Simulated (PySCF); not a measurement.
# C2H4Br2OSi: core binding energies at several levels of theory

Aim: compute the core binding energies of C2H4Br2OSi (`Br/C=C\O[SiH2]Br`) at several levels, and see how far they spread and what each costs.

Computed with PySCF 2.14.0, with density-fitted response routines of our own, on a single molecule in the gas phase. Atoms are numbered from 0 throughout.

## (1) The starting structure

10 atoms, charge 0, multiplicity 1; geometry from: GFN2-xTB. The atoms were then displaced at random by about 0.01 Å, so the start is not that level's minimum.

Bonds of the start (Å): Br0–C1 1.87, C1–C2 1.33, C2–O3 1.27, O3–Si4 1.64, Si4–Br5 2.19, C1–H6 1.09, C2–H7 1.09, Si4–H8 1.48, Si4–H9 1.44.

## (2) Relaxing the molecule at PBE0-D3(BJ)/def2-SVP

The job: settings as JSON, then the geometry in Å.

```
{"job": {"xc": "PBE0", "basis": "def2-SVP", "d3": "d3bj", "grid": 1, "shake": 0.01, "kind": "geom"}, "charge": 0, "multiplicity": 1}
Br     1.315730     1.835000     0.615480
C      1.776720     0.241060    -0.240160
C      0.910940    -0.730450    -0.534800
O     -0.340960    -0.775520    -0.298110
Si    -1.492130     0.189190     0.371650
Br    -3.250380    -1.095390     0.120490
H      2.837730     0.173240    -0.475150
H      1.315510    -1.618180    -1.021500
H     -1.293140     0.367500     1.827830
H     -1.729590     1.392610    -0.386800
```

Launch:

```bash
$ OMP_NUM_THREADS=1 python probes_run.py task.json out
```

The driver reads the jobs from task.json and runs them one after another.

Log:

```text
step   0  E = -5589.98059187  max force = 0.055215
step   1  E = -5589.98594071  max force = 0.019166
step   2  E = -5589.98608855  max force = 0.010178
step   3  E = -5589.98486578  max force = 0.021171
step   4  E = -5589.98642669  max force = 0.001810
step   5  E = -5589.98648389  max force = 0.001356
step   6  E = -5589.98648968  max force = 0.001270
step   7  E = -5589.98649063  max force = 0.000683
step   8  E = -5589.98649445  max force = 0.000502
step   9  E = -5589.98649650  max force = 0.000204
optimisation converged
```

Wall time 2.1 min (1 thread of Arm Neoverse V1, shared host); peak memory 0.6 GiB.

Step by step: (the energy doesn't fall at every step)

```tsv
step	energy from step 0 (eV)	largest force component (eV/Å)
0	0.0000	2.8393
1	-0.1455	0.9856
2	-0.1496	0.5234
3	-0.1163	1.0887
4	-0.1588	0.0931
5	-0.1603	0.0697
6	-0.1605	0.0653
7	-0.1605	0.0351
8	-0.1606	0.0258
9	-0.1607	0.0105
```

Close pairs (by a distance rule), those that changed most:

```tsv
bond	before (Å)	after (Å)	change (Å)
C2–O3	1.275	1.332	+0.057
Si4–H9	1.442	1.481	+0.039
O3–Si4	1.645	1.677	+0.032
Si4–Br5	2.192	2.217	+0.025
Br0–C1	1.867	1.878	+0.011
C2–H7	1.090	1.096	+0.006
C1–C2	1.334	1.337	+0.003
Si4–H8	1.480	1.482	+0.001
```

The end geometry stands in the next job.

```tsv
at the end point	value
point group (found at 0.08 Å tolerance)	Cs
rotational constants (GHz, main isotopes)	3.903, 0.384, 0.351
dipole moment (D)	1.68
```

## (3) Core-electron binding energies: SCAN, X2C

The job: settings as JSON, then the geometry in Å.

```
{"job": {"kind": "xps"}, "charge": 0, "multiplicity": 1}
Br     0.637501     0.262888    -0.147085
C      1.120382    -1.325265    -1.024671
C      0.251686    -2.290504    -1.342729
O     -1.062173    -2.340642    -1.127374
Si    -2.254048    -1.368487    -0.458996
Br    -4.110701    -2.541093    -0.760428
H      2.179071    -1.415444    -1.263417
H      0.633386    -3.183093    -1.851156
H     -2.063779    -1.200857     1.000776
H     -2.410231    -0.099739    -1.207040
```

Method: delta-SCF UKS SCAN, pcX-2 on the ionised atom, pcseg-1 elsewhere, spin-free X2C.

Log:

```text
ground state, core basis on atom 1 (C), 165 functions
  cycle   1  E = -5641.13157841  |g| = 5.73e-01
  cycle   2  E = -5640.97307047  |g| = 1.06e+00
  cycle   3  E = -5641.18886071  |g| = 1.96e-01
  cycle   4  E = -5641.19669366  |g| = 9.03e-02
  cycle   5  E = -5641.19881723  |g| = 2.38e-02
  cycle   6  E = -5641.19895421  |g| = 7.27e-03
  cycle   7  E = -5641.19897441  |g| = 1.49e-03
  cycle   8  E = -5641.19897256  |g| = 3.06e-04
  E(ground) = -5641.52987569 Eh
hole in C 1s of atom 1
  cycle   1  E = -5629.89902309  |g| = 1.52e+00
  cycle   2  E = -5623.99171540  |g| = 2.76e+00
  cycle   3  E = -5627.97860375  |g| = 1.35e+00
  cycle   4  E = -5630.36313602  |g| = 4.31e-01
  cycle   5  E = -5630.38822117  |g| = 4.09e-01
  cycle   6  E = -5630.47952273  |g| = 1.68e-01
  cycle   7  E = -5630.49088895  |g| = 4.07e-02
  cycle   8  E = -5630.49151688  |g| = 2.21e-02
  cycle   9  E = -5630.49174520  |g| = 6.24e-03
  cycle  10  E = -5630.49177067  |g| = 3.13e-03
  cycle  11  E = -5630.49178130  |g| = 1.56e-03
  cycle  12  E = -5630.49178777  |g| = 6.78e-04
  cycle  13  E = -5630.49178725  |g| = 1.94e-04
  E(ion) = -5630.81934235 Eh   <S^2> = 0.7888   hole on atom = 1.000   binding energy = 291.448 eV
ground state, core basis on atom 2 (C), 165 functions
  cycle   1  E = -5641.19837137  |g| = 5.77e-02
  cycle   2  E = -5641.19812758  |g| = 3.45e-02
  cycle   3  E = -5641.19779141  |g| = 5.01e-02
  cycle   4  E = -5641.19844257  |g| = 4.06e-03
  cycle   5  E = -5641.19844364  |g| = 8.49e-04
  cycle   6  E = -5641.19844649  |g| = 1.12e-04
  E(ground) = -5641.52913343 Eh
hole in C 1s of atom 2
  cycle   1  E = -5629.86328211  |g| = 1.51e+00
  cycle   2  E = -5623.91291330  |g| = 3.15e+00
  cycle   3  E = -5629.96385888  |g| = 8.79e-01
  cycle   4  E = -5630.33478431  |g| = 5.00e-01
  cycle   5  E = -5630.41645230  |g| = 2.27e-01
  cycle   6  E = -5630.43444957  |g| = 1.39e-01
  cycle   7  E = -5630.44355364  |g| = 3.97e-02
  cycle   8  E = -5630.44434109  |g| = 1.64e-02
  cycle   9  E = -5630.44464720  |g| = 7.39e-03
  cycle  10  E = -5630.44480335  |g| = 4.88e-03
  cycle  11  E = -5630.44486521  |g| = 2.90e-03
  cycle  12  E = -5630.44487400  |g| = 1.43e-03
  cycle  13  E = -5630.44487988  |g| = 5.05e-04
  cycle  14  E = -5630.44487518  |g| = 1.12e-04
  E(ion) = -5630.77370236 Eh   <S^2> = 0.8370   hole on atom = 1.000   binding energy = 292.670 eV
ground state, core basis on atom 3 (O), 165 functions
  cycle   1  E = -5641.22783627  |g| = 1.06e-01
  cycle   2  E = -5641.22488335  |g| = 1.30e-01
  cycle   3  E = -5641.22748481  |g| = 6.62e-02
  cycle   4  E = -5641.22841198  |g| = 1.52e-02
  cycle   5  E = -5641.22847004  |g| = 1.63e-03
  cycle   6  E = -5641.22847207  |g| = 2.82e-04
  E(ground) = -5641.55609417 Eh
hole in O 1s of atom 3
  cycle   1  E = -5620.58041759  |g| = 2.23e+00
  cycle   2  E = -5619.57599932  |g| = 2.44e+00
  cycle   3  E = -5621.14347530  |g| = 6.98e-01
  cycle   4  E = -5621.23220048  |g| = 5.66e-01
  cycle   5  E = -5621.41376414  |g| = 9.95e-02
  cycle   6  E = -5621.41701294  |g| = 5.06e-02
  cycle   7  E = -5621.41856413  |g| = 1.08e-02
  cycle   8  E = -5621.41862576  |g| = 5.03e-03
  cycle   9  E = -5621.41863979  |g| = 2.03e-03
  cycle  10  E = -5621.41864855  |g| = 1.20e-03
  cycle  11  E = -5621.41865609  |g| = 9.36e-04
  cycle  12  E = -5621.41866654  |g| = 5.71e-04
  cycle  13  E = -5621.41866617  |g| = 2.68e-04
  E(ion) = -5621.74540118 Eh   <S^2> = 0.7650   hole on atom = 1.000   binding energy = 539.076 eV
ground state, core basis on atom 4 (Si), 176 functions
  cycle   1  E = -5641.29581396  |g| = 3.04e-01
  cycle   2  E = -5641.29144700  |g| = 1.84e-01
  cycle   3  E = -5641.28894660  |g| = 2.05e-01
  cycle   4  E = -5641.29709434  |g| = 4.27e-02
  cycle   5  E = -5641.29758910  |g| = 9.01e-03
  cycle   6  E = -5641.29761607  |g| = 1.50e-03
  cycle   7  E = -5641.29761127  |g| = 4.96e-04
  E(ground) = -5641.58605819 Eh
hole in Si 1s of atom 4
  cycle   1  E = -5572.30232560  |g| = 4.35e+00
  cycle   2  E = -5570.10277231  |g| = 2.83e+00
  cycle   3  E = -5567.30830722  |g| = 2.70e+00
  cycle   4  E = -5572.98510739  |g| = 8.70e-01
  cycle   5  E = -5573.09508389  |g| = 7.62e-01
  cycle   6  E = -5573.34527187  |g| = 1.64e-01
  cycle   7  E = -5573.35801414  |g| = 7.83e-02
  cycle   8  E = -5573.36178503  |g| = 1.58e-02
  cycle   9  E = -5573.36192071  |g| = 6.76e-03
  cycle  10  E = -5573.36195188  |g| = 2.51e-03
  cycle  11  E = -5573.36195299  |g| = 1.04e-03
  cycle  12  E = -5573.36195290  |g| = 3.30e-04
  E(ion) = -5573.65550726 Eh   <S^2> = 0.7524   hole on atom = 1.000   binding energy = 1848.484 eV
hole in Si 2p of atom 4
  cycle   1  E = -5636.96999050  |g| = 1.24e+00
  cycle   2  E = -5634.97358617  |g| = 1.92e+00
  cycle   3  E = -5636.96263498  |g| = 7.37e-01
  cycle   4  E = -5637.24713154  |g| = 3.26e-01
  cycle   5  E = -5637.27363254  |g| = 2.37e-01
  cycle   6  E = -5637.29685682  |g| = 5.71e-02
  cycle   7  E = -5637.29894965  |g| = 1.59e-02
  cycle   8  E = -5637.29909767  |g| = 4.07e-03
  cycle   9  E = -5637.29910396  |g| = 2.10e-03
  cycle  10  E = -5637.29911123  |g| = 4.23e-04
  E(ion) = -5637.59591829 Eh   <S^2> = 0.7519   hole on atom = 1.003   binding energy = 108.577 eV
  2p3/2 = 108.422 eV   2p1/2 = 109.050 eV
```

Run time: 38 s. Hardware: 1 thread of Arm Neoverse V1, shared host; peak memory 0.57 GiB.

The holes in one table. −ε is the ground-state orbital energy:

```tsv
hole	stands for	environment	ΔSCF (eV; 2p as the shell's mean)	−ε (eV)	⟨S²⟩
C1s on C1	C1	β carbon of an enol-ether or enamine type C=C bonded to Br	291.45	275.1	0.789
C1s on C2	C2	alkene carbon bearing oxygen	292.67	276.1	0.837
O1s on O3	O3	oxygen bonded to C, Si	539.08	517.9	0.765
Si1s on Si4	Si4	silicon bonded to Br, O, 2 H	1848.48	1795.3	0.752
Si2p on Si4	Si4	silicon bonded to Br, O, 2 H	108.63	97.9	0.752
```

With the spin-orbit splitting: Si4 2p3/2 108.42, 2p1/2 109.05 eV. The table gives each 2p level as the mean over the whole 2p shell (two parts 2p3/2, one part 2p1/2), which differs a little from the single hole in the log.

## (4) X-ray photoelectron lines: B3LYP, X2C

The job, as its differences from that of step 3:

```diff
@@ -1,2 +1,2 @@
-{"job": {"kind": "xps"}, "charge": 0, "multiplicity": 1}
+{"job": {"kind": "xps", "xc": "B3LYP"}, "charge": 0, "multiplicity": 1}
 Br     0.637501     0.262888    -0.147085
```

Level: delta-SCF UKS B3LYP, pcX-2 on the ionised atom, pcseg-1 elsewhere, spin-free X2C.

Log:

```text
ground state, core basis on atom 1 (C), 165 functions
  cycle   1  E = -5641.31880790  |g| = 5.99e-01
  cycle   2  E = -5641.20496044  |g| = 9.80e-01
  cycle   3  E = -5641.38650717  |g| = 1.50e-01
  cycle   4  E = -5641.39111317  |g| = 6.16e-02
  cycle   5  E = -5641.39206151  |g| = 1.69e-02
  cycle   6  E = -5641.39213326  |g| = 4.69e-03
  cycle   7  E = -5641.39214087  |g| = 7.58e-04
  cycle   8  E = -5641.39214340  |g| = 1.66e-04
  E(ground) = -5641.40026314 Eh
hole in C 1s of atom 1
  cycle   1  E = -5630.09518534  |g| = 1.52e+00
  cycle   2  E = -5624.29342018  |g| = 2.77e+00
  cycle   3  E = -5629.97550003  |g| = 9.68e-01
  cycle   4  E = -5630.63975390  |g| = 2.71e-01
  cycle   5  E = -5630.66218863  |g| = 1.93e-01
  cycle   6  E = -5630.68000799  |g| = 1.80e-02
  cycle   7  E = -5630.68012387  |g| = 1.14e-02
  cycle   8  E = -5630.68018244  |g| = 4.73e-03
  cycle   9  E = -5630.68019504  |g| = 2.03e-03
  cycle  10  E = -5630.68019832  |g| = 9.93e-04
  cycle  11  E = -5630.68020023  |g| = 4.20e-04
  E(ion) = -5630.68836131 Eh   <S^2> = 0.7698   hole on atom = 1.000   binding energy = 291.486 eV
ground state, core basis on atom 2 (C), 165 functions
  cycle   1  E = -5641.39166202  |g| = 4.78e-02
  cycle   2  E = -5641.39133627  |g| = 4.44e-02
  cycle   3  E = -5641.39167047  |g| = 2.38e-02
  cycle   4  E = -5641.39180181  |g| = 8.08e-03
  cycle   5  E = -5641.39181375  |g| = 5.06e-04
  cycle   6  E = -5641.39181621  |g| = 1.11e-04
  E(ground) = -5641.39999151 Eh
hole in C 1s of atom 2
  cycle   1  E = -5630.06132066  |g| = 1.52e+00
  cycle   2  E = -5625.27585708  |g| = 3.12e+00
  cycle   3  E = -5630.32504248  |g| = 7.12e-01
  cycle   4  E = -5630.53684462  |g| = 4.64e-01
  cycle   5  E = -5630.62040657  |g| = 1.65e-01
  cycle   6  E = -5630.63169753  |g| = 7.61e-02
  cycle   7  E = -5630.63425347  |g| = 2.18e-02
  cycle   8  E = -5630.63445495  |g| = 7.35e-03
  cycle   9  E = -5630.63450463  |g| = 2.70e-03
  cycle  10  E = -5630.63452089  |g| = 1.56e-03
  cycle  11  E = -5630.63453146  |g| = 9.20e-04
  cycle  12  E = -5630.63453399  |g| = 3.15e-04
  E(ion) = -5630.64272413 Eh   <S^2> = 0.7793   hole on atom = 1.000   binding energy = 292.720 eV
ground state, core basis on atom 3 (O), 165 functions
  cycle   1  E = -5641.41988387  |g| = 7.19e-02
  cycle   2  E = -5641.41931939  |g| = 6.64e-02
  cycle   3  E = -5641.41984339  |g| = 3.87e-02
  cycle   4  E = -5641.42011224  |g| = 8.50e-03
  cycle   5  E = -5641.42012906  |g| = 9.90e-04
  cycle   6  E = -5641.42012977  |g| = 1.63e-04
  E(ground) = -5641.42812143 Eh
hole in O 1s of atom 3
  cycle   1  E = -5620.78837844  |g| = 2.25e+00
  cycle   2  E = -5620.11692281  |g| = 2.32e+00
  cycle   3  E = -5621.48884144  |g| = 5.17e-01
  cycle   4  E = -5621.52519658  |g| = 4.20e-01
  cycle   5  E = -5621.61988019  |g| = 5.79e-02
  cycle   6  E = -5621.62105851  |g| = 2.44e-02
  cycle   7  E = -5621.62141772  |g| = 4.27e-03
  cycle   8  E = -5621.62142240  |g| = 1.52e-03
  cycle   9  E = -5621.62142519  |g| = 5.08e-04
  cycle  10  E = -5621.62142584  |g| = 1.81e-04
  E(ion) = -5621.62924050 Eh   <S^2> = 0.7568   hole on atom = 1.000   binding energy = 538.755 eV
ground state, core basis on atom 4 (Si), 176 functions
  cycle   1  E = -5641.46286272  |g| = 1.78e-01
  cycle   2  E = -5641.46175087  |g| = 1.10e-01
  cycle   3  E = -5641.46225285  |g| = 8.90e-02
  cycle   4  E = -5641.46369563  |g| = 1.97e-02
  cycle   5  E = -5641.46378168  |g| = 5.29e-03
  cycle   6  E = -5641.46378714  |g| = 6.74e-04
  cycle   7  E = -5641.46378967  |g| = 1.16e-04
  E(ground) = -5641.47129472 Eh
hole in Si 1s of atom 4
  cycle   1  E = -5572.50553771  |g| = 4.39e+00
  cycle   2  E = -5570.88272042  |g| = 2.66e+00
  cycle   3  E = -5568.67853850  |g| = 2.38e+00
  cycle   4  E = -5573.32838286  |g| = 7.21e-01
  cycle   5  E = -5573.41919308  |g| = 5.96e-01
  cycle   6  E = -5573.57800565  |g| = 1.02e-01
  cycle   7  E = -5573.58276647  |g| = 4.38e-02
  cycle   8  E = -5573.58381179  |g| = 9.81e-03
  cycle   9  E = -5573.58386247  |g| = 3.22e-03
  cycle  10  E = -5573.58386453  |g| = 1.18e-03
  cycle  11  E = -5573.58386652  |g| = 2.56e-04
  E(ion) = -5573.59137530 Eh   <S^2> = 0.7518   hole on atom = 1.000   binding energy = 1847.107 eV
hole in Si 2p of atom 4
  cycle   1  E = -5637.14279050  |g| = 1.23e+00
  cycle   2  E = -5636.75121903  |g| = 1.32e+00
  cycle   3  E = -5637.38119942  |g| = 3.72e-01
  cycle   4  E = -5637.46883991  |g| = 1.02e-01
  cycle   5  E = -5637.47241877  |g| = 7.49e-02
  cycle   6  E = -5637.47498605  |g| = 1.57e-02
  cycle   7  E = -5637.47510907  |g| = 3.52e-03
  cycle   8  E = -5637.47511407  |g| = 1.38e-03
  cycle   9  E = -5637.47511668  |g| = 4.33e-04
  E(ion) = -5637.48263727 Eh   <S^2> = 0.7522   hole on atom = 1.003   binding energy = 108.537 eV
  2p3/2 = 108.394 eV   2p1/2 = 109.020 eV
```

It took 81 s on 1 thread of Arm Neoverse V1, shared host; peak memory 0.83 GiB.

Binding energies by hole, beside the orbital energy of the ground state; the difference holds orbital relaxation and, for a density functional, its self-interaction error:

```tsv
hole	stands for	environment	ΔSCF (eV; 2p as the shell's mean)	−ε (eV)	⟨S²⟩
C1s on C1	C1	β carbon of an enol-ether or enamine type C=C bonded to Br	291.49	278.5	0.770
C1s on C2	C2	alkene carbon bearing oxygen	292.72	279.4	0.779
O1s on O3	O3	oxygen bonded to C, Si	538.75	522.0	0.757
Si1s on Si4	Si4	silicon bonded to Br, O, 2 H	1847.11	1804.8	0.752
Si2p on Si4	Si4	silicon bonded to Br, O, 2 H	108.60	100.5	0.752
```

With the spin-orbit splitting: Si4 2p3/2 108.39, 2p1/2 109.02 eV. The table gives each 2p level as the mean over the whole 2p shell (two parts 2p3/2, one part 2p1/2), which differs a little from the single hole in the log.

## (5) Core-electron binding energies: PBE0, X2C

The job, as its differences from that of step 4:

```diff
@@ -1,2 +1,2 @@
-{"job": {"kind": "xps", "xc": "B3LYP"}, "charge": 0, "multiplicity": 1}
+{"job": {"kind": "xps", "xc": "PBE0"}, "charge": 0, "multiplicity": 1}
 Br     0.637501     0.262888    -0.147085
```

Method: delta-SCF UKS PBE0, pcX-2 on the ionised atom, pcseg-1 elsewhere, spin-free X2C.

Log:

```text
ground state, core basis on atom 1 (C), 165 functions
  cycle   1  E = -5640.34902471  |g| = 5.40e-01
  cycle   2  E = -5640.28248473  |g| = 8.06e-01
  cycle   3  E = -5640.40611777  |g| = 1.22e-01
  cycle   4  E = -5640.40915626  |g| = 4.92e-02
  cycle   5  E = -5640.40977557  |g| = 1.26e-02
  cycle   6  E = -5640.40981340  |g| = 3.64e-03
  cycle   7  E = -5640.40981791  |g| = 5.53e-04
  cycle   8  E = -5640.40981870  |g| = 1.29e-04
  E(ground) = -5640.41640474 Eh
hole in C 1s of atom 1
  cycle   1  E = -5629.12990184  |g| = 1.52e+00
  cycle   2  E = -5626.37734616  |g| = 2.39e+00
  cycle   3  E = -5629.41509040  |g| = 6.79e-01
  cycle   4  E = -5629.67273386  |g| = 2.97e-01
  cycle   5  E = -5629.70524156  |g| = 1.46e-01
  cycle   6  E = -5629.71373651  |g| = 4.31e-02
  cycle   7  E = -5629.71450584  |g| = 1.35e-02
  cycle   8  E = -5629.71461240  |g| = 3.86e-03
  cycle   9  E = -5629.71462886  |g| = 2.04e-03
  cycle  10  E = -5629.71463497  |g| = 1.10e-03
  cycle  11  E = -5629.71463772  |g| = 4.52e-04
  E(ion) = -5629.72126476 Eh   <S^2> = 0.7777   hole on atom = 1.000   binding energy = 291.030 eV
ground state, core basis on atom 2 (C), 165 functions
  cycle   1  E = -5640.40867123  |g| = 6.33e-02
  cycle   2  E = -5640.40834999  |g| = 4.51e-02
  cycle   3  E = -5640.40857148  |g| = 3.34e-02
  cycle   4  E = -5640.40884092  |g| = 7.08e-03
  cycle   5  E = -5640.40885409  |g| = 4.06e-04
  E(ground) = -5640.41547446 Eh
hole in C 1s of atom 2
  cycle   1  E = -5629.09755697  |g| = 1.52e+00
  cycle   2  E = -5626.74639964  |g| = 2.59e+00
  cycle   3  E = -5629.52346432  |g| = 4.95e-01
  cycle   4  E = -5629.60409467  |g| = 3.67e-01
  cycle   5  E = -5629.66624097  |g| = 8.39e-02
  cycle   6  E = -5629.66942280  |g| = 2.71e-02
  cycle   7  E = -5629.66978445  |g| = 1.55e-02
  cycle   8  E = -5629.66994903  |g| = 5.49e-03
  cycle   9  E = -5629.67001811  |g| = 3.51e-03
  cycle  10  E = -5629.67007599  |g| = 1.98e-03
  cycle  11  E = -5629.67009077  |g| = 6.94e-04
  cycle  12  E = -5629.67009002  |g| = 2.26e-04
  E(ion) = -5629.67673255 Eh   <S^2> = 0.7956   hole on atom = 1.000   binding energy = 292.216 eV
ground state, core basis on atom 3 (O), 165 functions
  cycle   1  E = -5640.43711721  |g| = 9.38e-02
  cycle   2  E = -5640.43675707  |g| = 5.74e-02
  cycle   3  E = -5640.43688375  |g| = 5.11e-02
  cycle   4  E = -5640.43734873  |g| = 7.48e-03
  cycle   5  E = -5640.43735962  |g| = 9.65e-04
  cycle   6  E = -5640.43736129  |g| = 1.70e-04
  E(ground) = -5640.44378072 Eh
hole in O 1s of atom 3
  cycle   1  E = -5619.81763978  |g| = 2.24e+00
  cycle   2  E = -5619.32020863  |g| = 2.19e+00
  cycle   3  E = -5620.54740461  |g| = 4.70e-01
  cycle   4  E = -5620.58459295  |g| = 3.58e-01
  cycle   5  E = -5620.65280077  |g| = 4.82e-02
  cycle   6  E = -5620.65365695  |g| = 1.78e-02
  cycle   7  E = -5620.65384643  |g| = 3.25e-03
  cycle   8  E = -5620.65385325  |g| = 1.22e-03
  cycle   9  E = -5620.65385284  |g| = 4.67e-04
  E(ion) = -5620.66010296 Eh   <S^2> = 0.7580   hole on atom = 1.000   binding energy = 538.341 eV
ground state, core basis on atom 4 (Si), 176 functions
  cycle   1  E = -5640.47878759  |g| = 2.20e-01
  cycle   2  E = -5640.47763647  |g| = 1.10e-01
  cycle   3  E = -5640.47757622  |g| = 1.06e-01
  cycle   4  E = -5640.47969818  |g| = 1.72e-02
  cycle   5  E = -5640.47976972  |g| = 3.64e-03
  cycle   6  E = -5640.47977045  |g| = 4.84e-04
  E(ground) = -5640.48577360 Eh
hole in Si 1s of atom 4
  cycle   1  E = -5571.55064069  |g| = 4.38e+00
  cycle   2  E = -5571.48162899  |g| = 2.14e+00
  cycle   3  E = -5572.10876634  |g| = 8.85e-01
  cycle   4  E = -5572.57246309  |g| = 2.97e-01
  cycle   5  E = -5572.62057324  |g| = 1.32e-01
  cycle   6  E = -5572.62758189  |g| = 5.18e-02
  cycle   7  E = -5572.62876252  |g| = 1.01e-02
  cycle   8  E = -5572.62882085  |g| = 2.53e-03
  cycle   9  E = -5572.62882189  |g| = 9.60e-04
  cycle  10  E = -5572.62882414  |g| = 2.27e-04
  E(ion) = -5572.63484560 Eh   <S^2> = 0.7519   hole on atom = 1.000   binding energy = 1846.318 eV
hole in Si 2p of atom 4
  cycle   1  E = -5636.16993556  |g| = 1.23e+00
  cycle   2  E = -5635.91801811  |g| = 1.19e+00
  cycle   3  E = -5636.42633468  |g| = 3.34e-01
  cycle   4  E = -5636.49773143  |g| = 7.82e-02
  cycle   5  E = -5636.50010770  |g| = 5.29e-02
  cycle   6  E = -5636.50139192  |g| = 1.20e-02
  cycle   7  E = -5636.50146483  |g| = 2.68e-03
  cycle   8  E = -5636.50146802  |g| = 1.10e-03
  cycle   9  E = -5636.50146856  |g| = 3.72e-04
  E(ion) = -5636.50749455 Eh   <S^2> = 0.7527   hole on atom = 1.003   binding energy = 108.254 eV
  2p3/2 = 108.112 eV   2p1/2 = 108.735 eV
```

It took 78 s on 1 thread of Arm Neoverse V1, shared host; peak memory 0.8 GiB.

The holes in one table. −ε is the ground-state orbital energy:

```tsv
hole	stands for	environment	ΔSCF (eV; 2p as the shell's mean)	−ε (eV)	⟨S²⟩
C1s on C1	C1	β carbon of an enol-ether or enamine type C=C bonded to Br	291.03	280.0	0.778
C1s on C2	C2	alkene carbon bearing oxygen	292.22	280.8	0.796
O1s on O3	O3	oxygen bonded to C, Si	538.34	524.3	0.758
Si1s on Si4	Si4	silicon bonded to Br, O, 2 H	1846.32	1808.6	0.752
Si2p on Si4	Si4	silicon bonded to Br, O, 2 H	108.32	101.3	0.753
```

With the spin-orbit splitting: Si4 2p3/2 108.11, 2p1/2 108.73 eV. The table gives each 2p level as the mean over the whole 2p shell (two parts 2p3/2, one part 2p1/2), which differs a little from the single hole in the log.

(Continued in part 2 of 3.)
